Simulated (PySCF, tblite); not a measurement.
**C₅H₁₄BNS: geometry, infrared bands and NMR shifts**

Aim: predict the infrared bands and NMR shifts of C₅H₁₄BNS (`CCSBNC(C)C`).

Programs: tblite 0.8.0 and PySCF 2.14.0, with density-fitted response routines of our own. Each step states its level of theory. These are calculated values for one molecule in the gas phase, unless marked as measured. Atoms count from 0, in the outputs and in this text.

## (1) The molecule as given

22 atoms, charge 0, multiplicity 1; geometry from: force field or distance geometry start.

Bonds of the start (Å): C0–C1 1.51, C1–S2 1.80, S2–B3 1.89, B3–N4 1.54, N4–C5 1.47, C5–C6 1.49, C5–C7 1.51, C0–H8 1.11, C0–H9 1.11, C0–H10 1.10, C1–H11 1.13, C1–H12 1.09, B3–H13 1.18, N4–H14 1.04, C5–H15 1.11, C6–H16 1.11, C6–H17 1.12, C6–H18 1.10, C7–H19 1.12, C7–H20 1.10, C7–H21 1.12.

## (2) Relaxing the molecule with GFN2-xTB

Job settings and geometry (Å):

```
{"job": {"kind": "relax", "xc": "GFN2-xTB", "basis": "xTB"}, "charge": 0, "multiplicity": 1}
C      3.479600     0.510600     0.677300
C      3.077600    -0.091500    -0.648700
S      1.542200     0.582400    -1.305300
B      0.200800    -0.696200    -0.930600
N     -0.603900    -0.463000     0.365300
C     -1.820000     0.210900    -0.099000
C     -2.820900    -0.840500    -0.445200
C     -2.277000     1.205600     0.935800
H      2.582700     1.020400     1.088000
H      3.815300    -0.246100     1.413300
H      4.278400     1.234300     0.463900
H      2.912500    -1.192700    -0.464600
H      3.857400     0.081100    -1.396900
H      0.429100    -1.794100    -1.301800
H     -0.824900    -1.376000     0.820800
H     -1.558000     0.753900    -1.025100
H     -3.107400    -1.442800     0.438200
H     -2.365300    -1.555900    -1.176700
H     -3.684700    -0.378600    -0.949300
H     -1.589800     2.086300     0.917700
H     -2.252400     0.800800     1.959600
H     -3.281700     1.610400     0.662400
```

Run with:

```console
$ OMP_NUM_THREADS=1 python probes_run.py task.json out
```

The driver reads the jobs from task.json and runs them one after another.

Log:

```text
step      E/eV     max force
  0    -686.48314    3.306
  1    -686.92416    2.268
  2    -687.14546    1.995
  3    -687.25178    1.263
  4    -687.35777    0.902
  5    -687.38794    0.897
  6    -687.45149    0.889
  7    -687.49315    0.885
  8    -687.56660    0.916
  9    -687.63107    0.970
 10    -687.70357    0.969
 11    -687.77567    0.818
 12    -687.83891    0.770
 13    -687.88851    0.506
 14    -687.93208    0.493
 15    -687.97004    0.683
 16    -688.01451    0.922
 17    -688.05718    0.739
 18    -688.10699    0.599
 19    -688.16557    0.733
 20    -688.22522    0.920
 21    -688.27264    0.753
 22    -688.31792    0.375
 23    -688.34231    0.388
 24    -688.35970    0.478
 25    -688.37647    0.345
 26    -688.39500    0.248
 27    -688.40502    0.275
 28    -688.42062    0.235
 29    -688.42957    0.213
 30    -688.43675    0.150
 31    -688.44210    0.161
 32    -688.44725    0.174
 33    -688.45207    0.180
 34    -688.45751    0.187
 35    -688.46479    0.240
 36    -688.47435    0.279
 37    -688.48372    0.216
 38    -688.49086    0.205
 39    -688.49715    0.183
 40    -688.50408    0.215
 41    -688.51132    0.227
 42    -688.51814    0.186
 43    -688.52401    0.173
 44    -688.52953    0.177
 45    -688.53504    0.193
 46    -688.54051    0.166
 47    -688.54584    0.202
 48    -688.55239    0.220
 49    -688.55941    0.233
 50    -688.56618    0.175
 51    -688.56976    0.147
 52    -688.57311    0.150
 53    -688.57644    0.139
 54    -688.58004    0.138
 55    -688.58291    0.110
 56    -688.58577    0.117
 57    -688.58876    0.150
 58    -688.59181    0.155
 59    -688.59433    0.118
 60    -688.59702    0.159
 61    -688.60052    0.220
 62    -688.60631    0.258
 63    -688.61358    0.220
 64    -688.61976    0.167
 65    -688.62178    0.278
 66    -688.62763    0.162
 67    -688.63057    0.121
 68    -688.63666    0.109
 69    -688.63958    0.154
 70    -688.64338    0.150
 71    -688.64664    0.132
 72    -688.64938    0.080
 73    -688.65125    0.089
 74    -688.65306    0.098
 75    -688.65475    0.113
 76    -688.65618    0.097
 77    -688.65740    0.079
 78    -688.65843    0.090
 79    -688.65976    0.090
 80    -688.66085    0.070
 81    -688.66162    0.052
 82    -688.66213    0.042
 83    -688.66255    0.043
 84    -688.66290    0.045
 85    -688.66316    0.035
 86    -688.66339    0.034
 87    -688.66365    0.037
 88    -688.66390    0.031
 89    -688.66413    0.032
 90    -688.66437    0.031
 91    -688.66465    0.046
 92    -688.66495    0.044
 93    -688.66522    0.029
 94    -688.66542    0.032
 95    -688.66558    0.030
 96    -688.66573    0.032
 97    -688.66590    0.027
 98    -688.66605    0.023
 99    -688.66618    0.022
100    -688.66628    0.021
101    -688.66638    0.018
102    -688.66649    0.027
103    -688.66662    0.029
104    -688.66676    0.029
105    -688.66691    0.030
106    -688.66708    0.034
107    -688.66731    0.038
108    -688.66759    0.034
109    -688.66786    0.038
110    -688.66807    0.037
111    -688.66827    0.036
112    -688.66852    0.044
113    -688.66883    0.045
114    -688.66909    0.029
115    -688.66921    0.021
116    -688.66928    0.023
117    -688.66935    0.022
118    -688.66943    0.022
119    -688.66950    0.017
120    -688.66955    0.020
121    -688.66961    0.020
122    -688.66971    0.020
123    -688.66983    0.023
124    -688.66996    0.023
125    -688.67006    0.030
126    -688.67016    0.034
127    -688.67029    0.033
128    -688.67045    0.030
129    -688.67059    0.025
130    -688.67066    0.020
131    -688.67071    0.018
132    -688.67077    0.020
133    -688.67087    0.027
134    -688.67102    0.037
135    -688.67120    0.041
136    -688.67142    0.040
137    -688.67168    0.044
138    -688.67198    0.046
139    -688.67228    0.049
140    -688.67253    0.038
141    -688.67271    0.021
142    -688.67284    0.021
143    -688.67294    0.025
144    -688.67302    0.023
145    -688.67308    0.014
146    -688.67313    0.014
147    -688.67316    0.013
148    -688.67319    0.011
149    -688.67321    0.011
150    -688.67325    0.016
151    -688.67330    0.016
152    -688.67335    0.014
153    -688.67341    0.018
154    -688.67348    0.019
155    -688.67356    0.023
156    -688.67368    0.023
157    -688.67382    0.022
158    -688.67397    0.029
159    -688.67410    0.032
160    -688.67419    0.027
161    -688.67425    0.018
162    -688.67430    0.015
163    -688.67437    0.017
164    -688.67445    0.018
165    -688.67456    0.019
166    -688.67469    0.027
167    -688.67484    0.024
168    -688.67503    0.034
169    -688.67532    0.051
170    -688.67571    0.052
171    -688.67606    0.036
172    -688.67627    0.020
173    -688.67637    0.020
174    -688.67645    0.019
175    -688.67650    0.012
176    -688.67653    0.009
```

Along the way: (not every step is listed)

```
step  energy from step 0 (eV)  largest force (eV/Å)
   0                   0.0000                3.3062
   1                  -0.4410                2.2679
   2                  -0.6623                1.9954
   3                  -0.7686                1.2630
   4                  -0.8746                0.9016
   5                  -0.9048                0.8966
   6                  -0.9683                0.8887
   7                  -1.0100                0.8849
   8                  -1.0835                0.9159
  24                  -1.8766                0.4780
  40                  -2.0209                0.2150
  56                  -2.1026                0.1175
  72                  -2.1662                0.0800
  88                  -2.1808                0.0306
 104                  -2.1836                0.0295
 120                  -2.1864                0.0199
 136                  -2.1883                0.0401
 152                  -2.1902                0.0144
 168                  -2.1919                0.0337
 171                  -2.1929                0.0356
 172                  -2.1931                0.0195
 173                  -2.1932                0.0197
 174                  -2.1933                0.0190
 175                  -2.1934                0.0122
 176                  -2.1934                0.0090
```

Close pairs (by a distance rule), those that changed most:

```csv
bond,before (Å),after (Å),change (Å)
B3–N4,1.543,1.383,-0.161
S2–B3,1.891,1.805,-0.086
C1–H11,1.129,1.089,-0.039
C5–C6,1.492,1.528,+0.036
C1–S2,1.801,1.835,+0.034
N4–H14,1.044,1.010,-0.034
C6–H17,1.120,1.087,-0.033
C7–H21,1.117,1.086,-0.031
```

The final coordinates are the input of the step that follows.

## (3) Infrared spectrum with GFN2-xTB

Job settings and geometry (Å):

```
{"job": {"kind": "ir", "xc": "GFN2-xTB", "basis": "xTB"}, "charge": 0, "multiplicity": 1}
C      3.699262     0.414244     0.392614
C      3.037264    -0.054022    -0.889060
S      1.268270     0.425647    -0.970527
B      0.517574    -0.752279     0.172599
N     -0.843666    -0.728855     0.412989
C     -1.838656     0.164442    -0.151473
C     -2.953984    -0.646241    -0.811084
C     -2.399803     1.087182     0.931391
H      3.222488    -0.040620     1.258751
H      4.752517     0.138075     0.389552
H      3.620767     1.495080     0.483497
H      3.092837    -1.137070    -0.992892
H      3.500099     0.413344    -1.757489
H      1.194648    -1.547955     0.702251
H     -1.251383    -1.384685     1.064080
H     -1.330508     0.769591    -0.909443
H     -3.462014    -1.262926    -0.070897
H     -2.543523    -1.294979    -1.581160
H     -3.682750     0.017642    -1.267825
H     -1.594472     1.656464     1.388424
H     -2.899340     0.506445     1.704945
H     -3.116037     1.780862     0.499907
```

Log:

```text
mode    cm-1     km/mol
  1      27.2      0.15
  2      44.7      2.37
  3      78.2      1.13
  4     109.3      1.14
  5     177.0      0.95
  6     193.3      0.12
  7     219.8      2.83
  8     223.9      1.40
  9     239.5      0.72
 10     323.5      0.90
 11     342.3      0.09
 12     391.0      0.25
 13     433.8      1.22
 14     552.3      7.60
 15     603.9     23.24
 16     683.9      2.10
 17     720.0     25.28
 18     751.2    112.87
 19     796.9      2.64
 20     863.2      0.27
 21     943.4      2.47
 22     951.3      0.21
 23     971.5      0.27
 24    1017.7     10.25
 25    1030.6     52.32
 26    1037.1     12.40
 27    1080.1      2.70
 28    1137.6     13.38
 29    1156.7     53.02
 30    1179.5     50.15
 31    1230.3      1.56
 32    1257.9     18.17
 33    1269.5     31.78
 34    1307.1      8.09
 35    1327.0    100.92
 36    1398.0      8.16
 37    1404.7      4.79
 38    1410.9      6.95
 39    1449.4    273.08
 40    1455.4     13.52
 41    1487.5      1.77
 42    1488.7      4.67
 43    1491.1      0.03
 44    1496.5      1.06
 45    1498.3      1.12
 46    1502.4      5.73
 47    2616.4    135.70
 48    2947.2     27.70
 49    2985.8     16.56
 50    3001.0      8.43
 51    3016.9     48.25
 52    3017.2     10.01
 53    3024.7     67.73
 54    3031.7     26.49
 55    3041.0     26.58
 56    3042.4     17.02
 57    3044.9     10.69
 58    3047.6     24.12
 59    3050.3     53.80
 60    3429.5      3.29
```

The strongest bands and the atoms that carry them (share of the mass-weighted mode):

| cm⁻¹ | km/mol | atoms |
| --- | --- | --- |
| 751 | 112.9 | H13 62 %, B3 19 %, H14 14 % |
| 1031 | 52.3 | H13 29 %, H11 13 %, H12 11 % |
| 1157 | 53.0 | C5 23 %, H16 11 %, H20 10 % |
| 1327 | 100.9 | H15 44 %, B3 23 %, H14 16 % |
| 1449 | 273.1 | N4 42 %, B3 21 %, H14 16 % |
| 2616 | 135.7 | H13 92 % |
| 3025 | 67.7 | H20 77 %, H16 15 % |
| 3050 | 53.8 | H18 52 %, H21 41 % |

## (4) Shielding tensors: PBE0/pcSseg-1

The job, as its differences from that of step 3:

```diff
@@ -1,2 +1,2 @@
-{"job": {"kind": "ir", "xc": "GFN2-xTB", "basis": "xTB"}, "charge": 0, "multiplicity": 1}
+{"job": {"kind": "nmr", "xc": "PBE0", "basis": "pcSseg-1"}, "charge": 0, "multiplicity": 1}
 C      3.699262     0.414244     0.392614
```

Method: GIAO PBE0/pcSseg-1 NMR shielding, non-relativistic, gas phase.

Log:

```text
coarse grid: 17888 points
cycle   1  E = -676.1852821249  dE =  6.609e-01  |g| = 4.630e-01  |ddm| = 3.912e+00
cycle   2  E = -676.1855141543  dE = -2.320e-04  |g| = 4.865e-01  |ddm| = 8.477e-01
cycle   3  E = -676.2426339196  dE = -5.712e-02  |g| = 7.144e-02  |ddm| = 4.155e-01
cycle   4  E = -676.2435851918  dE = -9.513e-04  |g| = 3.405e-02  |ddm| = 8.607e-02
cycle   5  E = -676.2438344392  dE = -2.492e-04  |g| = 5.500e-03  |ddm| = 2.722e-02
cycle   6  E = -676.2438409724  dE = -6.533e-06  |g| = 1.993e-03  |ddm| = 7.696e-03
final grid: 165200 points
cycle   7  E = -676.2919182412  dE = -5.002e-05  |g| = 1.198e-02  |ddm| = 3.627e-02
cycle   8  E = -676.2918970696  dE =  2.117e-05  |g| = 1.507e-02  |ddm| = 2.274e-02
cycle   9  E = -676.2919542706  dE = -5.720e-05  |g| = 1.247e-03  |ddm| = 1.356e-02
cycle  10  E = -676.2919546184  dE = -3.478e-07  |g| = 3.091e-04  |ddm| = 1.132e-03
cycle  11  E = -676.2919546362  dE = -1.781e-08  |g| = 9.718e-05  |ddm| = 2.909e-04
cycle  12  E = -676.2919546383  dE = -2.143e-09  |g| = 3.264e-05  |ddm| = 1.283e-04
cycle  13  E = -676.2919546386  dE = -2.563e-10  |g| = 6.970e-06  |ddm| = 3.536e-05
converged SCF energy = -676.2919546386

GIAO shielding tensors (ppm)
atom      isotropic    diamagn.    paramagn.     s11        s22        s33       span
  0 C      165.184     247.095     -81.911    146.352    161.389    187.811     41.459
  1 C      155.318     252.171     -96.853    139.775    150.860    175.320     35.545
  2 S      512.932    1062.991    -550.059    412.956    551.257    574.581    161.625
  3 B       63.389     199.391    -136.002     24.224     60.545    105.398     81.174
  4 N      119.332     324.220    -204.888     24.287    154.203    179.508    155.221
  5 C      137.173     241.710    -104.538    117.663    136.143    157.712     40.050
  6 C      159.321     247.003     -87.682    141.423    150.067    186.473     45.050
  7 C      159.117     247.780     -88.663    140.518    150.936    185.897     45.379
  8 H       30.487      30.591      -0.104     26.084     30.414     34.963      8.879
  9 H       30.432      26.252       4.180     25.448     27.091     38.757     13.310
 10 H       30.467      29.738       0.729     26.671     28.795     35.935      9.264
 11 H       29.081      31.984      -2.903     23.211     28.519     35.512     12.301
 12 H       29.191      31.124      -1.933     23.161     28.143     36.269     13.108
 13 H       26.589      33.771      -7.182     24.494     25.454     29.819      5.325
 14 H       28.084      35.696      -7.612     22.723     29.415     32.115      9.391
 15 H       28.216      33.621      -5.405     23.368     28.053     33.227      9.859
 16 H       30.889      29.983       0.906     27.968     28.926     35.772      7.803
 17 H       30.309      30.077       0.232     25.923     28.835     36.169     10.246
 18 H       30.561      28.864       1.697     26.436     27.806     37.440     11.004
 19 H       30.260      31.356      -1.096     25.634     29.444     35.701     10.067
 20 H       30.884      30.735       0.149     28.052     28.874     35.726      7.674
 21 H       30.612      29.757       0.854     26.581     27.767     37.487     10.907
```

Run time: 39 s. Hardware: 1 thread of Arm Neoverse V2, shared host; peak memory 0.95 GiB.

The references, computed at this level on geometries of the same kind, shield at (ppm): 1H TMS 31.72, 13C TMS 186.9, 15N NH3 267.7, 11B BF3·OEt2 100.1, 33S CS2 504. Their shielding less the atom's gives the shift. The references are single molecules in the gas phase, so shifts against H2O, NH3, PH3, H3PO4 or CFCl3 are not on the usual liquid scales and can be off by tens of ppm. Atoms listed in one row are averaged.

```csv
atoms,environment,σ (ppm),δ (ppm),δ scaled to CDCl3
C5,sp3 CH bonded to N,137.2,49.8,46.6
C1,sp3 CH2 bonded to S,155.3,31.6,24.5
"C6, C7",methyl carbon,159.2,27.7,25.1
C0,methyl carbon,165.2,21.7,19.3
H13,"hydrogen on a boron bonded to N, S",26.59,5.13,–
H14,"hydrogen on a nitrogen bonded to C, B",28.08,3.63,–
H15,hydrogen on an sp3 CH bonded to N,28.22,3.50,3.41
"H11, H12",hydrogen on an sp3 CH2 bonded to S,29.14,2.58,2.54
"H8, H9, H10",hydrogen on a methyl carbon,30.46,1.25,1.29
"H16, H17, H18, H19, H20, H21",hydrogen on a methyl carbon,30.59,1.13,1.17
S2,"sulfur bonded to C, B",513,-9,–
B3,"boron bonded to N, S, H",63.4,36.7,–
N4,"nitrogen bonded to C, B, H",119.3,148.4,–
```

The scaled column applies a straight-line fit of computed shieldings to shifts measured in CDCl3, with any fitted terms for Cl, Br or S neighbours (root-mean-square error 0.16 ppm for H, 1.9 ppm for C).

Charges from the same density, by scheme (e):

```csv
atoms,Mulliken,IAO,Hirshfeld,ESP fit
C0,-0.27,-0.42,-0.12,-0.25
C1,-0.35,-0.31,-0.06,0.17
S2,-0.24,0.01,-0.06,-0.38
B3,0.24,-0.07,0.07,0.20
N4,-0.47,-0.37,-0.17,-0.65
C5,-0.20,0.02,0.03,0.68
"C6, C7",-0.21,-0.42,-0.12,-0.59
```

Mayer bond orders: C0–C1 1.03, C1–S2 1.00, S2–B3 1.08, B3–N4 1.33, N4–C5 0.92, C5–C6 1.03, C5–C7 1.03.

## (5) What came out

```
                                                               quantity                                   value
                              strongest single infrared mode (GFN2-xTB)                   1449 cm⁻¹, 273 km/mol
                                           zero-point energy (GFN2-xTB)                          118.7 kcal/mol
13C shifts against TMS (PBE0/pcSseg-1, means over atoms taken as alike)              49.8, 31.6, 27.7, 21.7 ppm
 1H shifts against TMS (PBE0/pcSseg-1, means over atoms taken as alike)  5.13, 3.63, 3.50, 2.58, 1.25, 1.13 ppm
                                 33S shifts against CS2 (PBE0/pcSseg-1)                                  -9 ppm
                            11B shifts against BF3·OEt2 (PBE0/pcSseg-1)                                36.7 ppm
                                 15N shifts against NH3 (PBE0/pcSseg-1)                               148.4 ppm
```

In words: Over 176 steps the energy fell by 2.193 eV; of the close pairs, B3–N4 changed most, 1.543 to 1.383 Å. No mode is imaginary among the 60: a minimum at this level. The strongest single mode, at 1449 cm⁻¹, is spread over several atoms, N4, B3, H14 among them. Unscaled tight-binding wavenumbers are off by several per cent, some by more. Its intensities can rank the bands wrongly. C5 (sp3 CH bonded to N) lies farthest downfield among carbon, at 49.8 ppm; pulled downfield by the heteroatom.
